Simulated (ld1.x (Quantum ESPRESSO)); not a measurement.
**Pseudopotential generation for Ni: TM, PBEsol**

Do these settings give a usable potential? It is generated, then checked for transferability, scattering, ghosts and hardness.

Program: ld1.x (Quantum ESPRESSO) 7.5. Reference atom: PBEsol, scalar-relativistic, spherical and spin-unpolarised. All values are calculated.

**1. Settings**

Typed settings, in words:

| Property | Result |
| --- | --- |
| element | nickel (Ni, Z = 28) |
| type | norm-conserving Troullier–Martins (Kleinman–Bylander form) |
| frozen core | [Ar] |
| valence charge | 10 |
| reference configuration | 3d7 4s0 4p0 (charge +3) |
| partial waves | 4s (bound, empty): rc 1.35 bohr; 4p (bound, empty): rc 1.60 bohr; 3d (bound): rc 1.30 bohr |
| local potential | the d channel |
| core correction | not asked for |

The outer shells as boxes (Hund's rule for the drawing; the calculation is spin-unpolarised):

```
[Ar] core
3d [↑↓][↑↓][↑ ][↑ ][↑ ]
4s [  ]
4p [  ][  ][  ]
```

An earlier all-electron run gives the scale for the radii.

All-electron outer shells of the reference configuration (PBEsol, scalar-relativistic, ld1.x):

| shell | level (eV) | outermost node (bohr) | outermost maximum (bohr) |
| --- | --- | --- | --- |
| 3p | -110.53 | 0.27 | 0.65 |
| 3d | -47.03 | – | 0.62 |
| 4s | -33.20 | 0.90 | 1.88 |
| 4p | -25.17 | 0.96 | 2.15 |
| 4f | -8.42 | – | 4.45 |

**2. Generation**

Ni.in

```
 &input
   title='Ni', zed=28., rel=1, dft='PBESOL', iswitch=3,
   config='[Ar] 3d7 4s0 4p0',
   nld=3, rlderiv=1.75, eminld=-5.0, emaxld=5.0, deld=0.02
 /
 &inputp
   pseudotype=2, tm=.true., lloc=2,
   nlcc=.false.,
   file_pseudopw='Ni.UPF', file_wfcaegen='ae.wfc', file_wfcncgen='nc.wfc', file_beta='beta', file_chi='chi'
 /
3
4S  1  0   0.00   0.00  1.35  1.35  0.0
4P  2  1   0.00   0.00  1.60  1.60  0.0
3D  3  2   7.00   0.00  1.30  1.30  0.0
 &test
   configts(1)='3d7 4s0 4p0'
 /
```

On the command line:

```
$ ld1.x < Ni.in > Ni.out
```

What the program wrote to Ni.out (without the banner and most projector matrices):

```text
     Program LD1 v.7.5
     --------------------------- All-electron run ----------------------------

     Ni
     scalar relativistic calculation

     atomic number is 28.00
     dft =PBESOL   lsd =0 sic =0 latt =0  beta=0.20 tr2=1.0E-14
     Exchange-correlation= PBESOL
                           (   1   4  10   8   0   0   0)
     mesh =1195 r(mesh) =  98.77016 a.u. xmin = -7.00 dx = 0.01250
     1 Ry =  13.60569312 eV, c = 137.03599908

     n l     nl                  e(Ry)          e(Ha)          e(eV)
     1 0     1S 1( 2.00)      -605.9671      -302.9835     -8244.6021
     2 0     2S 1( 2.00)       -75.0553       -37.5276     -1021.1794
     2 1     2P 1( 6.00)       -65.0078       -32.5039      -884.4766
     3 0     3S 1( 2.00)       -11.0431        -5.5216      -150.2493
     3 1     3P 1( 6.00)        -8.1235        -4.0617      -110.5255
     3 2     3D 1( 7.00)        -3.4566        -1.7283       -47.0296
     4 0     4S 1( 0.00)        -2.4399        -1.2200       -33.1968
     4 1     4P 1( 0.00)        -1.8497        -0.9249       -25.1669

     final scf error:  5.5E-15 reached in  39 iterations

     Etot =   -3033.766837 Ry,   -1516.883419 Ha,  -41276.500594 eV

     Ekin =    3075.767490 Ry,    1537.883745 Ha,   41847.948580 eV
     Encl =   -7212.213619 Ry,   -3606.106809 Ha,  -98127.165232 eV
     Eh   =    1224.390518 Ry,     612.195259 Ha,   16658.681650 eV
     Exc  =    -121.711226 Ry,     -60.855613 Ha,   -1655.965592 eV

     normalization and overlap integrals

     s(1S/1S) =  1.000000  <r> =   0.0541  <r2> =    0.0039  r(max) =   0.0353
     s(2S/2S) =  1.000000  <r> =   0.2451  <r2> =    0.0709  r(max) =   0.2055
     s(2P/2P) =  1.000000  <r> =   0.2154  <r2> =    0.0570  r(max) =   0.1641
     s(3S/3S) =  1.000000  <r> =   0.7361  <r2> =    0.6250  r(max) =   0.6410
     s(3P/3P) =  1.000000  <r> =   0.7698  <r2> =    0.6971  r(max) =   0.6491
     s(3D/3D) =  1.000000  <r> =   0.8950  <r2> =    1.0156  r(max) =   0.6174
     s(4S/4S) =  1.000000  <r> =   2.1238  <r2> =    5.0951  r(max) =   1.8782
     s(4P/4P) =  1.000000  <r> =   2.4527  <r2> =    6.8197  r(max) =   2.1550

     ------------------------ End of All-electron run ------------------------

     --------------------- Generating NC pseudopotential ---------------------

      Generating local pot.: lloc=2, matching radius rcloc =   1.3000

      Wfc   4S  rcut= 1.340  Using Troullier-Martins method

      Wfc   4P  rcut= 1.596  Using Troullier-Martins method

     ------------------- End of pseudopotential generation -------------------

     [... the all-electron block is printed once more ...]


     Computing logarithmic derivative in   1.75341
     Computing logarithmic derivative in   1.75341
     Computing the partial wave expansion
     R is outside the sphere for l=    0 j= 0.00
     R is outside the sphere for l=    1 j= 0.00
       no projector for channel:   2

     ---------------------- Testing the pseudopotential ----------------------

     Ni
     scalar relativistic calculation

     atomic number is 28.00   valence charge is 10.00
     dft =PBESOL   lsd =0 sic =0 latt =0  beta=0.20 tr2=1.0E-14
     mesh =1195 r(mesh) =  98.77016 xmin = -7.00 dx = 0.01250

     n l     nl             e AE (Ry)        e PS (Ry)    De AE-PS (Ry)
     3 2     3D   1( 7.00)       -3.45662       -3.45663        0.00001
     1 0     4S   1( 0.00)       -2.43992       -2.43990       -0.00001
     2 1     4P   1( 0.00)       -1.84973       -1.84972       -0.00001

     eps = 4.4E-18  iter = 12

     Etot =   -3033.766837 Ry,   -1516.883419 Ha,  -41276.500594 eV
     Etotps =   -69.896393 Ry,     -34.948197 Ha,    -950.988877 eV

     Ekin =     111.444351 Ry,      55.722175 Ha,    1516.277634 eV
     Encl =    -219.835402 Ry,    -109.917701 Ha,   -2991.013014 eV
     Ehrt =      48.824966 Ry,      24.412483 Ha,     664.297508 eV
     Ecxc =     -10.330308 Ry,      -5.165154 Ha,    -140.551004 eV

     ---------------------- End of pseudopotential test ----------------------
```

Run time: 1.9 s. Hardware: 1 thread of Neoverse-V2, shared host. (Generation and the later configuration tests together.)

All-electron and pseudo partial waves u(r) = r·R(r), from the program's wave files:

```
r (bohr)    4p AE   4p PS
   0.080   0.1661  0.0081
   0.160   0.1876  0.0309
   0.240   0.0515  0.0649
   0.320  -0.1172  0.1047
   0.400  -0.2496  0.1443
   0.480  -0.3242  0.1786
   0.560  -0.3430  0.2046
   0.640  -0.3173  0.2216
   0.720  -0.2600  0.2317
   0.800  -0.1824  0.2380
   0.880  -0.0935  0.2442
   0.960   0.0003  0.2538
   1.040   0.0942  0.2699
   1.120   0.1850  0.2947
   1.200   0.2703  0.3298
   1.280   0.3488  0.3749
   1.360   0.4197  0.4279
   1.440   0.4825  0.4839
   1.520   0.5372  0.5372
   1.600   0.5838  0.5838
   1.680   0.6226  0.6226
   1.760   0.6540  0.6540
   1.840   0.6786  0.6786
   1.920   0.6968  0.6968
   2.000   0.7092  0.7092
   2.080   0.7162  0.7162
```

**3. Transferability test**

Ni.test.in

```
 &input
   title='Ni', zed=28., rel=1, dft='PBESOL', iswitch=2,
   config='[Ar] 3d7 4s0 4p0'
 /
 &test
   file_pseudo='Ni.UPF', nconf=8,
   configts(1)='3d7 4s0 4p0',
   configts(2)='3d8 4s2 4p0',
   configts(3)='3d8 4s1 4p0',
   configts(4)='3d8 4s0 4p0',
   configts(5)='3d9 4s0 4p0',
   configts(6)='3d8 4s0 4p2',
   configts(7)='3d8 4s1 4p1',
   configts(8)='3d8 4s1.5 4p0'
 /
```

On the command line:

```
$ ld1.x < Ni.test.in > Ni.test.out
```

Ni.test.out, the pseudopotential blocks, each with the warnings that came before it:

```text
     ---------------------- Testing the pseudopotential ----------------------

     Ni
     scalar relativistic calculation

     atomic number is 28.00   valence charge is 10.00
     dft =PBESOL   lsd =0 sic =0 latt =0  beta=0.20 tr2=1.0E-14
     mesh =1195 r(mesh) =  98.77016 xmin = -7.00 dx = 0.01250

     n l     nl             e AE (Ry)        e PS (Ry)    De AE-PS (Ry)
     3 2     3D   1( 7.00)       -3.45662       -3.45663        0.00001
     1 0     4S   1( 0.00)       -2.43992       -2.43990       -0.00001
     2 1     4P   1( 0.00)       -1.84973       -1.84972       -0.00001

     eps = 4.4E-18  iter = 12

     Etot =   -3033.766837 Ry,   -1516.883419 Ha,  -41276.500594 eV
     Etotps =   -69.896393 Ry,     -34.948197 Ha,    -950.988877 eV

     Ekin =     111.444351 Ry,      55.722175 Ha,    1516.277634 eV
     Encl =    -219.835402 Ry,    -109.917701 Ha,   -2991.013014 eV
     Ehrt =      48.824966 Ry,      24.412483 Ha,     664.297508 eV
     Ecxc =     -10.330308 Ry,      -5.165154 Ha,    -140.551004 eV

     ---------------------- End of pseudopotential test ----------------------

     Warning: convergence not achieved
     ---------------------- Testing the pseudopotential ----------------------

     Ni
     [...]
     n l     nl             e AE (Ry)        e PS (Ry)    De AE-PS (Ry)
     3 2     3D   1( 8.00)       -0.65417       -0.64251       -0.01166  !
     1 0     4S   1( 2.00)       -0.41616       -0.42599        0.00983  !
     2 1     4P   1( 0.00)       -0.08762       -0.09025        0.00263

     eps = 1.7E-12  iter =201

     Etot =   -3038.473244 Ry,   -1519.236622 Ha,  -41340.534517 eV
     Etotps =   -74.617398 Ry,     -37.308699 Ha,   -1015.221421 eV
     dEtot_ae =      -4.706407 Ry
     dEtot_ps =      -4.721005 Ry,   Delta E=       0.014598 Ry

     [...]
     ---------------------- End of pseudopotential test ----------------------

     ---------------------- Testing the pseudopotential ----------------------

     Ni
     [...]
     n l     nl             e AE (Ry)        e PS (Ry)    De AE-PS (Ry)
     3 2     3D   1( 8.00)       -1.31961       -1.30847       -0.01114  !
     1 0     4S   1( 1.00)       -0.96845       -0.98229        0.01385  !
     2 1     4P   1( 0.00)       -0.55314       -0.56198        0.00884  !

     eps = 1.6E-15  iter =151

     Etot =   -3037.787020 Ry,   -1518.893510 Ha,  -41331.197968 eV
     Etotps =   -73.918949 Ry,     -36.959475 Ha,   -1005.718541 eV
     dEtot_ae =      -4.020183 Ry
     dEtot_ps =      -4.022556 Ry,   Delta E=       0.002373 Ry

     [...]
     ---------------------- End of pseudopotential test ----------------------

     ---------------------- Testing the pseudopotential ----------------------

     Ni
     [...]
     n l     nl             e AE (Ry)        e PS (Ry)    De AE-PS (Ry)
     3 2     3D   1( 8.00)       -2.08291       -2.06545       -0.01746  !
     1 0     4S   1( 0.00)       -1.57641       -1.58615        0.00974  !
     2 1     4P   1( 0.00)       -1.08772       -1.09647        0.00875  !

     eps = 8.4E-15  iter = 12

     Etot =   -3036.518386 Ry,   -1518.259193 Ha,  -41313.937317 eV
     Etotps =   -72.637123 Ry,     -36.318561 Ha,    -988.278400 eV
     dEtot_ae =      -2.751548 Ry
     dEtot_ps =      -2.740729 Ry,   Delta E=      -0.010819 Ry

     [...]
     ---------------------- End of pseudopotential test ----------------------

     ---------------------- Testing the pseudopotential ----------------------

     Ni
     [...]
     n l     nl             e AE (Ry)        e PS (Ry)    De AE-PS (Ry)
     3 2     3D   1( 9.00)       -0.95142       -0.94061       -0.01081  !
     1 0     4S   1( 0.00)       -0.83906       -0.85893        0.01987  !
     2 1     4P   1( 0.00)       -0.46406       -0.47596        0.01190  !

     eps = 2.6E-15  iter = 15

     Etot =   -3038.012846 Ry,   -1519.006423 Ha,  -41334.270486 eV
     Etotps =   -74.115965 Ry,     -37.057983 Ha,   -1008.399077 eV
     dEtot_ae =      -4.246009 Ry
     dEtot_ps =      -4.219572 Ry,   Delta E=      -0.026437 Ry

     [...]
     ---------------------- End of pseudopotential test ----------------------

     ---------------------- Testing the pseudopotential ----------------------

     Ni
     [...]
     n l     nl             e AE (Ry)        e PS (Ry)    De AE-PS (Ry)
     3 2     3D   1( 8.00)       -0.91605       -0.89655       -0.01950  !
     1 0     4S   1( 0.00)       -0.57760       -0.58472        0.00712  !
     2 1     4P   1( 2.00)       -0.20744       -0.20973        0.00229

     eps = 6.8E-15  iter = 18

     Etot =   -3037.771887 Ry,   -1518.885944 Ha,  -41330.992073 eV
     Etotps =   -73.903899 Ry,     -36.951949 Ha,   -1005.513768 eV
     dEtot_ae =      -4.005050 Ry
     dEtot_ps =      -4.007506 Ry,   Delta E=       0.002456 Ry

     [...]
     ---------------------- End of pseudopotential test ----------------------

     Warning: convergence not achieved
     ---------------------- Testing the pseudopotential ----------------------

     Ni
     [...]
     n l     nl             e AE (Ry)        e PS (Ry)    De AE-PS (Ry)
     3 2     3D   1( 8.00)       -0.79571       -0.78005       -0.01566  !
     1 0     4S   1( 1.00)       -0.50666       -0.51510        0.00844  !
     2 1     4P   1( 1.00)       -0.15516       -0.15759        0.00243

     eps = 1.8E-12  iter =201

     Etot =   -3038.132919 Ry,   -1519.066460 Ha,  -41335.904168 eV
     Etotps =   -74.270456 Ry,     -37.135228 Ha,   -1010.501026 eV
     dEtot_ae =      -4.366082 Ry
     dEtot_ps =      -4.374062 Ry,   Delta E=       0.007980 Ry

     [...]
     ---------------------- End of pseudopotential test ----------------------

     Warning: convergence not achieved
     ---------------------- Testing the pseudopotential ----------------------

     Ni
     [...]
     n l     nl             e AE (Ry)        e PS (Ry)    De AE-PS (Ry)
     3 2     3D   1( 8.00)       -0.97270       -0.96194       -0.01076  !
     1 0     4S   1( 1.50)       -0.68330       -0.69561        0.01231  !
     2 1     4P   1( 0.00)       -0.30815       -0.31418        0.00603  !

     eps = 1.1E-13  iter =201

     Etot =   -3038.199279 Ry,   -1519.099640 Ha,  -41336.807037 eV
     Etotps =   -74.337837 Ry,     -37.168919 Ha,   -1011.417803 eV
     dEtot_ae =      -4.432442 Ry
     dEtot_ps =      -4.441444 Ry,   Delta E=       0.009002 Ry

     [...]
     ---------------------- End of pseudopotential test ----------------------
```

Excitation and ionisation energies from 3d7 4s0 4p0, with the error of the potential. A star marks tests that logged a warning.

| valence configuration | charge | ΔE all-electron (eV) | error AE − PS (meV) |
| --- | --- | --- | --- |
| 3d8 4s2 4p0 * | 0 | -64.034 | +199 |
| 3d8 4s1 4p0 | +1 | -54.697 | +32 |
| 3d8 4s0 4p0 | +2 | -37.437 | -147 |
| 3d9 4s0 4p0 | +1 | -57.770 | -360 |
| 3d8 4s0 4p2 | 0 | -54.491 | +33 |
| 3d8 4s1 4p1 * | 0 | -59.404 | +109 |
| 3d8 4s1.5 4p0 * | +0.5 | -60.306 | +122 |

**4. Logarithmic derivatives**

Taken from the files of the generation run. The phase is arctan(r·u′/u) with u = r·R, unwrapped, with energies in Ry. A pole is an energy at which the radial function vanishes at the test radius. The pseudo phase is shifted by a multiple of π to meet the all-electron one at the reference energy. Levels narrower than the energy grid can be missing from the poles. The last column is the largest difference on the grid between −1 and +1 Ry.

| channel | radius (bohr) | reference (Ry) | poles AE | poles PS | window around the reference with phases within 0.05 rad (Ry) | largest difference near zero (rad) |
| --- | --- | --- | --- | --- | --- | --- |
| s | 1.75 | -2.44 | 4.06 | 1.65 | below -0.4 | 0.089 |
| p | 1.75 | -1.85 | none | 4.39 | below 4.3 | 0.036 |
| d | 1.75 | -3.46 | -3.01 | -3.00 | below -0.3 | 0.204 |

Phases (rad) along the scan:

```
E (Ry)    d AE    d PS    s AE    s PS
 -5.00   1.167   1.171   1.147   1.137
 -4.48   1.050   1.055   1.086   1.077
 -3.96   0.610   0.621   1.000   0.992
 -3.44  -1.167  -1.167   0.872   0.866
 -2.92  -1.607  -1.603   0.666   0.663
 -2.40  -1.737  -1.729   0.326   0.326
 -1.88  -1.815  -1.803  -0.161  -0.169
 -1.36  -1.882  -1.864  -0.632  -0.658
 -0.84  -1.955  -1.927  -0.948  -0.989
 -0.32  -2.046  -2.000  -1.140  -1.192
  0.20  -2.176  -2.096  -1.262  -1.325
  0.72  -2.381  -2.234  -1.344  -1.423
  1.24  -2.730  -2.449  -1.404  -1.505
  1.76  -3.258  -2.795  -1.449  -1.589
  2.28  -3.771  -3.277  -1.485  -1.700
  2.80  -4.100  -3.736  -1.515  -1.928
  3.32  -4.292  -4.046  -1.540  -2.880
  3.84  -4.411  -4.237  -1.562  -4.128
  4.36  -4.491  -4.359  -1.582  -4.406
  4.88  -4.549  -4.442  -1.601  -4.512
```

**5. Cutoff and ghost test in a Bessel basis**

A separate test, outside the generator: the pseudo-atom's Hamiltonian at the reference potential is diagonalised in spherical Bessel functions j_l(qr) that vanish at 20 bohr, with q² up to the cutoff.

All-electron valence levels (Ry): 4s -2.4399, 4p -1.8497, 3d -3.4566. The lowest levels of each channel (Ry) by cutoff; the last column sums, over occupied levels, occupation times the distance from the level at 400 Ry. A positive value at high cutoff is not a bound level.

```
cutoff (Ry)      s #1     s #2     p #1     p #2     d #1     f #1  Σ f·Δε (mRy)
          8   -2.6027  -1.0390  -1.8489  -0.8213  -1.3466  -0.6148       14769.9
         18   -3.7075  -1.5234  -1.8951  -0.8322  -1.5217  -0.6172       13544.2
         35   -9.5905  -2.4027  -3.3285  -1.8178  -1.8282  -0.6176       11398.7
         55  -12.1740  -2.4365  -5.9276  -1.8493  -2.5659  -0.6177        6235.3
         80  -12.7515  -2.4366  -6.8134  -1.8493  -3.1921  -0.6178        1851.4
        120  -12.9366  -2.4386  -7.1077  -1.8496  -3.4456  -0.6179          77.4
        140  -12.9406  -2.4390  -7.1136  -1.8496  -3.4554  -0.6179           8.8
        200  -12.9505  -2.4397  -7.1156  -1.8497  -3.4564  -0.6179           2.0
        260  -12.9514  -2.4398  -7.1157  -1.8497  -3.4566  -0.6179           0.6
        350  -12.9516  -2.4399  -7.1159  -1.8497  -3.4566  -0.6179           0.0
        400  -12.9516  -2.4399  -7.1159  -1.8497  -3.4566  -0.6179           0.0
```

The sum stays within 10 mRy from 140 Ry and within 1 mRy from 260 Ry. The sum leaves out empty levels, which can need more. Ghost test: ghost states, bound below the all-electron valence or empty levels of the same l: s at -176.2 eV, p at -96.8 eV.

**6. Outcome**

| quantity | value |
| --- | --- |
| cutoffs for 10 and 1 mRy, occupied levels | 140 Ry and 260 Ry |
| bound ghosts | s at -176.22 eV, p at -96.82 eV |
| largest test error (AE − PS) | -360 meV, for 3d9 4s0 4p0 |
| largest phase difference near zero energy, channels read | 0.204 rad |

What this shows: It has a bound ghost (s, p), a state that the atom doesn't have, and that rules the file out. The worst unpolarised test, 3d9 4s0 4p0, is off by 360 meV on 57.8 eV; by total energies transferability rates as poor. The potential is very hard: the looser tolerance needs 140 Ry. Of the channels read, d scatters worst near zero energy, by up to 0.20 rad. In the s channel the atom's pole at 4.06 Ry sits lower, at 1.65 Ry, in the pseudo curve. All of this concerns the isolated atom, not yet a solid.
